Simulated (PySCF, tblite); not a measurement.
# C2H12N2SeSi3: geometry, infrared bands and NMR shifts

Aim: predict the infrared bands and NMR shifts of C2H12N2SeSi3 (`[SiH3]N[C@@H]1C[Si@H]([SeH])N[SiH2]1`).

Programs: tblite 0.8.0 and PySCF 2.14.0, with density-fitted response routines of our own. Each step states its level of theory. These are calculated values for one molecule in the gas phase, unless marked as measured. Atoms count from 0, in the outputs and in this text.

## (1) The molecule as given

20 atoms, charge 0, multiplicity 1; geometry from: force field or distance geometry start.

Bonds of the start (Å): Si0–N1 1.81, N1–C2 1.45, C2–C3 1.54, C3–Si4 1.86, Si4–Se5 2.28, Si4–N6 1.78, N6–Si7 1.79, Si7–C2 1.88, Si0–H8 1.47, Si0–H9 1.47, Si0–H10 1.47, N1–H11 1.05, C2–H12 1.10, C3–H13 1.10, C3–H14 1.12, Si4–H15 1.47, Se5–H16 1.53, N6–H17 1.05, Si7–H18 1.47, Si7–H19 1.47.

## (2) Geometry optimisation with GFN2-xTB

What the job is given:

```
{"job": {"kind": "relax", "xc": "GFN2-xTB", "basis": "xTB"}, "charge": 0, "multiplicity": 1}
Si     3.126600     0.343800    -0.008300
N      1.695400    -0.583300     0.586500
C      0.556400    -0.440900    -0.298700
C     -0.111000     0.943200    -0.159900
Si    -1.888400     0.749400    -0.685600
Se    -3.222200     2.228300     0.421800
N     -2.345700    -0.926800    -0.302000
Si    -0.779300    -1.685500     0.131600
H      4.295900     0.038400     0.826000
H      2.832900     1.786600     0.077300
H      3.400300    -0.028300    -1.402800
H      2.001700    -1.591300     0.574200
H      0.829100    -0.610700    -1.354300
H      0.404300     1.696900    -0.779400
H     -0.101400     1.265500     0.914600
H     -1.990100     0.957300    -2.132900
H     -4.459300     1.655200    -0.266000
H     -2.908900    -0.898400     0.581700
H     -0.591000    -2.927500    -0.630800
H     -0.750400    -1.961300     1.578500
```

Launch:

```bash
OMP_NUM_THREADS=1 python probes_run.py task.json out
```

The driver reads the jobs from task.json and runs them one after another.

Output:

```text
step      E/eV     max force
  0    -671.18095    2.366
  1    -671.41821    1.305
  2    -671.54912    0.726
  3    -671.59704    0.546
  4    -671.66389    0.672
  5    -671.70536    0.550
  6    -671.75507    0.505
  7    -671.78948    0.396
  8    -671.81972    0.355
  9    -671.84156    0.351
 10    -671.86240    0.273
 11    -671.88064    0.342
 12    -671.89611    0.380
 13    -671.90328    0.766
 14    -671.91781    0.282
 15    -671.92387    0.195
 16    -671.92944    0.167
 17    -671.93391    0.197
 18    -671.93962    0.188
 19    -671.94330    0.112
 20    -671.94540    0.107
 21    -671.94710    0.130
 22    -671.94921    0.156
 23    -671.95106    0.123
 24    -671.95221    0.082
 25    -671.95289    0.070
 26    -671.95350    0.059
 27    -671.95417    0.054
 28    -671.95481    0.068
 29    -671.95539    0.076
 30    -671.95598    0.072
 31    -671.95664    0.057
 32    -671.95735    0.061
 33    -671.95808    0.057
 34    -671.95879    0.066
 35    -671.95949    0.061
 36    -671.96016    0.065
 37    -671.96088    0.073
 38    -671.96178    0.067
 39    -671.96304    0.085
 40    -671.96435    0.083
 41    -671.96547    0.074
 42    -671.96641    0.073
 43    -671.96730    0.067
 44    -671.96815    0.060
 45    -671.96890    0.064
 46    -671.96950    0.054
 47    -671.97003    0.046
 48    -671.97056    0.050
 49    -671.97105    0.044
 50    -671.97147    0.041
 51    -671.97186    0.044
 52    -671.97236    0.064
 53    -671.97300    0.074
 54    -671.97386    0.067
 55    -671.97464    0.078
 56    -671.97544    0.095
 57    -671.97664    0.150
 58    -671.97885    0.219
 59    -671.98213    0.334
 60    -671.98483    0.259
 61    -671.92644    2.103
 62    -671.99324    0.190
 63    -671.99673    0.147
 64    -672.00804    0.608
 65    -672.01214    0.155
 66    -672.01583    0.105
 67    -672.01785    0.372
 68    -672.02109    0.110
 69    -672.02282    0.198
 70    -672.02712    0.244
 71    -672.03245    0.143
 72    -672.03487    0.187
 73    -672.03709    0.110
 74    -672.03875    0.087
 75    -672.04070    0.099
 76    -672.04290    0.135
 77    -672.04463    0.139
 78    -672.04588    0.105
 79    -672.04691    0.071
 80    -672.04836    0.094
 81    -672.05019    0.105
 82    -672.05163    0.093
 83    -672.05244    0.060
 84    -672.05297    0.053
 85    -672.05360    0.081
 86    -672.05464    0.097
 87    -672.05599    0.147
 88    -672.05719    0.076
 89    -672.05801    0.062
 90    -672.05863    0.063
 91    -672.05933    0.061
 92    -672.06029    0.092
 93    -672.06137    0.081
 94    -672.06242    0.078
 95    -672.06333    0.078
 96    -672.06406    0.058
 97    -672.06457    0.049
 98    -672.06497    0.039
 99    -672.06538    0.047
100    -672.06590    0.060
101    -672.06651    0.075
102    -672.06706    0.055
103    -672.06743    0.031
104    -672.06770    0.032
105    -672.06797    0.049
106    -672.06831    0.059
107    -672.06871    0.055
108    -672.06909    0.038
109    -672.06939    0.032
110    -672.06968    0.035
111    -672.07000    0.043
112    -672.07033    0.051
113    -672.07066    0.041
114    -672.07100    0.033
115    -672.07131    0.040
116    -672.07156    0.047
117    -672.07186    0.066
118    -672.07229    0.061
119    -672.07285    0.058
120    -672.07346    0.048
121    -672.07396    0.047
122    -672.07431    0.049
123    -672.07458    0.040
124    -672.07484    0.033
125    -672.07513    0.034
126    -672.07546    0.043
127    -672.07584    0.048
128    -672.07617    0.042
129    -672.07640    0.032
130    -672.07655    0.025
131    -672.07668    0.030
132    -672.07682    0.027
133    -672.07694    0.026
134    -672.07704    0.020
135    -672.07711    0.019
136    -672.07718    0.017
137    -672.07723    0.019
138    -672.07728    0.018
139    -672.07734    0.017
140    -672.07742    0.022
141    -672.07752    0.026
142    -672.07762    0.023
143    -672.07772    0.021
144    -672.07781    0.019
145    -672.07793    0.025
146    -672.07806    0.036
147    -672.07819    0.035
148    -672.07833    0.024
149    -672.07850    0.026
150    -672.07872    0.036
151    -672.07895    0.044
152    -672.07914    0.034
153    -672.07927    0.021
154    -672.07936    0.019
155    -672.07945    0.022
156    -672.07954    0.022
157    -672.07965    0.028
158    -672.07975    0.026
159    -672.07984    0.024
160    -672.07992    0.026
161    -672.07999    0.020
162    -672.08006    0.018
163    -672.08011    0.018
164    -672.08014    0.015
165    -672.08017    0.013
166    -672.08019    0.010
```

Along the way: (not every step is listed)

| step | energy from step 0 (eV) | largest force (eV/Å) |
| --- | --- | --- |
| 0 | 0.0000 | 2.3658 |
| 1 | -0.2373 | 1.3047 |
| 2 | -0.3682 | 0.7256 |
| 3 | -0.4161 | 0.5462 |
| 4 | -0.4829 | 0.6723 |
| 5 | -0.5244 | 0.5500 |
| 6 | -0.5741 | 0.5050 |
| 7 | -0.6085 | 0.3962 |
| 8 | -0.6388 | 0.3553 |
| 23 | -0.7701 | 0.1232 |
| 38 | -0.7808 | 0.0667 |
| 53 | -0.7920 | 0.0743 |
| 68 | -0.8401 | 0.1099 |
| 83 | -0.8715 | 0.0605 |
| 98 | -0.8840 | 0.0394 |
| 113 | -0.8897 | 0.0414 |
| 128 | -0.8952 | 0.0417 |
| 143 | -0.8968 | 0.0207 |
| 158 | -0.8988 | 0.0258 |
| 161 | -0.8990 | 0.0202 |
| 162 | -0.8991 | 0.0185 |
| 163 | -0.8992 | 0.0185 |
| 164 | -0.8992 | 0.0152 |
| 165 | -0.8992 | 0.0127 |
| 166 | -0.8992 | 0.0102 |

Close pairs (by a distance rule), those that changed most:

| bond | before (Å) | after (Å) | change (Å) |
| --- | --- | --- | --- |
| Se5–H16 | 1.527 | 1.432 | -0.095 |
| Si0–N1 | 1.806 | 1.719 | -0.087 |
| N6–Si7 | 1.794 | 1.739 | -0.055 |
| Si4–N6 | 1.779 | 1.728 | -0.052 |
| N1–H11 | 1.054 | 1.009 | -0.044 |
| N6–H17 | 1.048 | 1.005 | -0.043 |
| C2–Si7 | 1.876 | 1.911 | +0.035 |
| C3–H14 | 1.122 | 1.093 | -0.028 |

The final coordinates are the input of the step that follows.

## (3) Infrared spectrum with GFN2-xTB

What the job is given:

```
{"job": {"kind": "ir", "xc": "GFN2-xTB", "basis": "xTB"}, "charge": 0, "multiplicity": 1}
Si     3.264022     0.191180    -0.167143
N      1.797666    -0.493234     0.411525
C      0.536532    -0.383584    -0.288042
C     -0.152200     0.974432    -0.079652
Si    -1.942247     0.786171    -0.646375
Se    -3.351671     2.104466     0.599694
N     -2.132802    -0.893901    -0.291644
Si    -0.701085    -1.766225     0.169014
H      4.274645    -0.289313     0.771485
H      3.316115     1.662459    -0.231560
H      3.429652    -0.331938    -1.524295
H      1.663319    -0.520706     1.411526
H      0.769799    -0.469033    -1.354934
H      0.389149     1.762803    -0.601669
H     -0.125208     1.224259     0.984423
H     -2.212091     1.068187    -2.057767
H     -4.527666     1.753084    -0.137618
H     -3.035878    -1.334228    -0.261686
H     -0.580301    -2.975815    -0.639955
H     -0.684897    -2.058385     1.606182
```

Output:

```text
mode    cm-1     km/mol
  1      40.0      1.67
  2      50.7      0.89
  3      75.4      1.15
  4      84.2     13.58
  5     101.5      2.37
  6     123.9      1.81
  7     163.4      5.07
  8     199.6      1.82
  9     252.8      3.83
 10     292.2     23.43
 11     344.7      2.77
 12     361.0      7.98
 13     386.3     27.54
 14     429.1     82.70
 15     492.2     68.42
 16     520.4     26.41
 17     533.7     55.90
 18     560.3     47.86
 19     571.0     58.53
 20     577.6      6.17
 21     598.8    108.01
 22     646.7    106.31
 23     659.0    419.22
 24     707.5    168.33
 25     746.4    156.07
 26     774.2    266.51
 27     793.4     86.85
 28     805.8     47.70
 29     811.4    520.79
 30     823.1     32.86
 31     828.6    161.01
 32     884.1    231.96
 33     913.6    170.99
 34    1025.9     44.16
 35    1066.2     17.20
 36    1128.5    312.06
 37    1145.3     70.21
 38    1190.0     99.62
 39    1237.2     10.36
 40    1285.1      1.53
 41    1388.3     92.33
 42    1478.5      1.82
 43    2105.4    333.22
 44    2161.0    350.39
 45    2226.0    106.57
 46    2233.4    423.60
 47    2251.3    288.98
 48    2279.5    390.14
 49    2287.3    341.96
 50    2914.5     42.89
 51    2945.5     48.39
 52    2984.0     27.98
 53    3435.1      4.13
 54    3494.8      0.81
```

The strongest bands and the atoms that carry them (share of the mass-weighted mode):

| cm⁻¹ | km/mol | atoms |
| --- | --- | --- |
| 659 | 419.2 | H15 81 % |
| 811 | 520.8 | H8 21 %, H9 20 %, H10 14 %, N6 10 % |
| 1128 | 312.1 | H17 65 %, N6 30 % |
| 2105 | 333.2 | H16 99 % |
| 2161 | 350.4 | H9 94 % |
| 2233 | 423.6 | H15 85 %, H19 11 % |
| 2280 | 390.1 | H8 95 % |
| 2287 | 342.0 | H18 94 % |

## (4) Nuclear shieldings: PBE0/pcSseg-1

The job, as its differences from that of step 3:

```diff
@@ -1,2 +1,2 @@
-{"job": {"kind": "ir", "xc": "GFN2-xTB", "basis": "xTB"}, "charge": 0, "multiplicity": 1}
+{"job": {"kind": "nmr", "xc": "PBE0", "basis": "pcSseg-1"}, "charge": 0, "multiplicity": 1}
 Si     3.264022     0.191180    -0.167143
```

With the program's defaults for keys left out, this is: GIAO PBE0/pcSseg-1 NMR shielding, non-relativistic, gas phase.

Output:

```text
coarse grid: 76832 points
cycle   1  E = -3461.7854924134  dE = -2.023e-01  |g| = 8.687e-01  |ddm| = 4.275e+00
cycle   2  E = -3461.7195982717  dE =  6.589e-02  |g| = 8.729e-01  |ddm| = 1.333e+00
cycle   3  E = -3461.8621305238  dE = -1.425e-01  |g| = 2.280e-01  |ddm| = 1.025e+00
cycle   4  E = -3461.8733643403  dE = -1.123e-02  |g| = 3.567e-02  |ddm| = 2.460e-01
cycle   5  E = -3461.8735845014  dE = -2.202e-04  |g| = 1.439e-02  |ddm| = 4.735e-02
cycle   6  E = -3461.8736347513  dE = -5.025e-05  |g| = 2.724e-03  |ddm| = 1.603e-02
cycle   7  E = -3461.8736359692  dE = -1.218e-06  |g| = 1.223e-03  |ddm| = 3.460e-03
final grid: 157720 points
cycle   8  E = -3461.8736044415  dE =  2.849e-07  |g| = 1.817e-03  |ddm| = 3.655e-03
cycle   9  E = -3461.8736034565  dE =  9.850e-07  |g| = 2.789e-03  |ddm| = 4.153e-03
cycle  10  E = -3461.8736051771  dE = -1.721e-06  |g| = 1.579e-04  |ddm| = 2.564e-03
cycle  11  E = -3461.8736051836  dE = -6.547e-09  |g| = 1.554e-05  |ddm| = 1.881e-04
cycle  12  E = -3461.8736051837  dE = -6.003e-11  |g| = 6.572e-06  |ddm| = 2.625e-05
converged SCF energy = -3461.8736051837

GIAO shielding tensors (ppm)
atom      isotropic    diamagn.    paramagn.     s11        s22        s33       span
  0 Si     405.971     880.099    -474.129    357.686    381.680    478.545    120.858
  1 N      233.704     321.774     -88.070    186.288    236.631    278.193     91.905
  2 C      142.050     250.783    -108.733    110.822    140.105    175.223     64.401
  3 C      161.056     255.374     -94.318    136.136    163.269    183.763     47.627
  4 Si     345.185     879.084    -533.899    283.470    351.777    400.307    116.837
  5 Se    2100.337    3001.273    -900.936   1913.854   2039.513   2347.643    433.790
  6 N      227.189     325.909     -98.720    202.805    225.935    252.827     50.022
  7 Si     377.112     881.025    -503.913    346.275    366.851    418.210     71.935
  8 H       27.147      28.544      -1.398     23.502     25.041     32.897      9.395
  9 H       26.774      29.365      -2.591     22.542     25.638     32.142      9.600
 10 H       27.190      29.582      -2.392     23.506     25.739     32.325      8.819
 11 H       31.944      34.422      -2.479     22.603     32.442     40.786     18.183
 12 H       28.785      34.295      -5.510     24.673     29.519     32.162      7.489
 13 H       29.700      32.886      -3.186     24.552     29.771     34.777     10.224
 14 H       30.897      33.943      -3.045     26.079     32.115     34.498      8.420
 15 H       25.774      28.829      -3.055     20.962     24.798     31.562     10.600
 16 H       31.222      29.022       2.200     21.495     25.814     46.357     24.862
 17 H       31.565      30.486       1.079     22.778     29.021     42.896     20.118
 18 H       26.825      29.526      -2.700     23.276     24.378     32.822      9.547
 19 H       26.993      30.433      -3.441     23.543     25.066     32.370      8.828
```

Run time: 3 min. Hardware: 1 thread of Intel Xeon at 2.50GHz, shared host; peak memory 1.1 GiB.

The references, computed at this level on geometries of the same kind, shield at (ppm): ¹H TMS 31.72, ¹³C TMS 186.9, ²⁹Si TMS 349.2, ¹⁵N NH3 267.7, ⁷⁷Se Me2Se 1758. Their shielding less the atom's gives the shift. The references are single molecules in the gas phase, so shifts against H2O, NH3, PH3, H3PO4 or CFCl3 are not on the usual liquid scales and can be off by tens of ppm. Atoms listed in one row are averaged.

| atoms | environment | σ (ppm) | δ (ppm) |
| --- | --- | --- | --- |
| C2 | sp3 CH bonded to N and Si | 142.1 | 44.9 |
| C3 | sp3 CH2 bonded to Si | 161.1 | 25.9 |
| H15 | hydrogen on a silicon bonded to C, N, Se, in a 5-membered ring | 25.77 | 5.94 |
| H18 | hydrogen on a silicon bonded to C, N, in a 5-membered ring | 26.83 | 4.89 |
| H19 | hydrogen on a silicon bonded to C, N, in a 5-membered ring | 26.99 | 4.72 |
| H8, H9, H10 | hydrogen on a silicon bonded to N | 27.04 | 4.68 |
| H12 | hydrogen on an sp3 CH bonded to N and Si | 28.78 | 2.93 |
| H13 | hydrogen on an sp3 CH2 bonded to Si | 29.70 | 2.02 |
| H14 | hydrogen on an sp3 CH2 bonded to Si | 30.90 | 0.82 |
| H16 | hydrogen on a selenium bonded to Si | 31.22 | 0.49 |
| H17 | hydrogen on a nitrogen bonded to 2 Si, in a 5-membered ring | 31.57 | 0.15 |
| H11 | hydrogen on a nitrogen bonded to C, Si | 31.94 | -0.23 |
| Si4 | silicon bonded to C, N, Se, H, in a 5-membered ring | 345.2 | 4.0 |
| Si7 | silicon bonded to C, N, 2 H, in a 5-membered ring | 377.1 | -28.0 |
| Si0 | silicon bonded to N, 3 H | 406.0 | -56.8 |
| N6 | nitrogen bonded to 2 Si, H, in a 5-membered ring | 227.2 | 40.5 |
| N1 | nitrogen bonded to C, Si, H | 233.7 | 34.0 |
| Se5 | selenium bonded to Si, H | 2100 | -342 |

The run also stored atomic charges by several schemes (e):

| atoms | Mulliken | IAO | Hirshfeld | ESP fit |
| --- | --- | --- | --- | --- |
| Si0 | 0.61 | 0.74 | 0.34 | 0.52 |
| N1 | -0.64 | -0.67 | -0.24 | -0.82 |
| C2 | -0.32 | -0.26 | -0.06 | 0.09 |
| C3 | -0.49 | -0.56 | -0.17 | -0.15 |
| Si4 | 0.94 | 0.90 | 0.34 | 0.19 |
| Se5 | -0.45 | -0.26 | -0.12 | -0.32 |
| N6 | -0.82 | -0.94 | -0.33 | -0.74 |
| Si7 | 0.82 | 0.89 | 0.37 | 0.49 |

Mayer bond orders: Si0–N1 1.00, N1–C2 0.93, C2–C3 0.99, C3–Si4 0.93, Si4–Se5 0.95, Si4–N6 0.98, N6–Si7 0.96, Si7–C2 0.86.

Ring of atoms C2, C3, Si4, N6, Si7: NICS(0) -5.3, NICS(1) -3.0, NICS(1)zz 0.6 ppm (means of both faces).

## (5) Outcome

```
                                                              quantity                                                            value
                             strongest single infrared mode (GFN2-xTB)                                             811 cm⁻¹, 521 km/mol
                                          zero-point energy (GFN2-xTB)                                                    83.5 kcal/mol
                                ¹³C shifts against TMS (PBE0/pcSseg-1)                                                   44.9, 25.9 ppm
¹H shifts against TMS (PBE0/pcSseg-1, means over atoms taken as alike)  5.94, 4.89, 4.72, 4.68, 2.93, 2.02, 0.82, 0.49, 0.15, -0.23 ppm
                               ²⁹Si shifts against TMS (PBE0/pcSseg-1)                                            4.0, -28.0, -56.8 ppm
                                ¹⁵N shifts against NH3 (PBE0/pcSseg-1)                                                   40.5, 34.0 ppm
                             ⁷⁷Se shifts against Me2Se (PBE0/pcSseg-1)                                                         -342 ppm
```

In words: Over 166 steps the energy fell by 0.899 eV; of the close pairs, Se5–H16 changed most, 1.527 to 1.432 Å. No mode is imaginary among the 54: a minimum at this level. The strongest single mode, at 811 cm⁻¹, is spread over several atoms, H8, H9, H10, N6 among them. GFN2-xTB is a fitted tight-binding method: band positions and strengths are rough. Its intensities can rank the bands wrongly. C2 (sp3 CH bonded to N and Si) lies farthest downfield among carbon, at 44.9 ppm; pulled downfield by the heteroatom. At PBE0/pcSseg-1: The largest span, 434 ppm, is at Se5, where the paramagnetic term is -901 ppm. Spin-orbit coupling is left out, which matters for shieldings and couplings at and beside the heavy atoms.
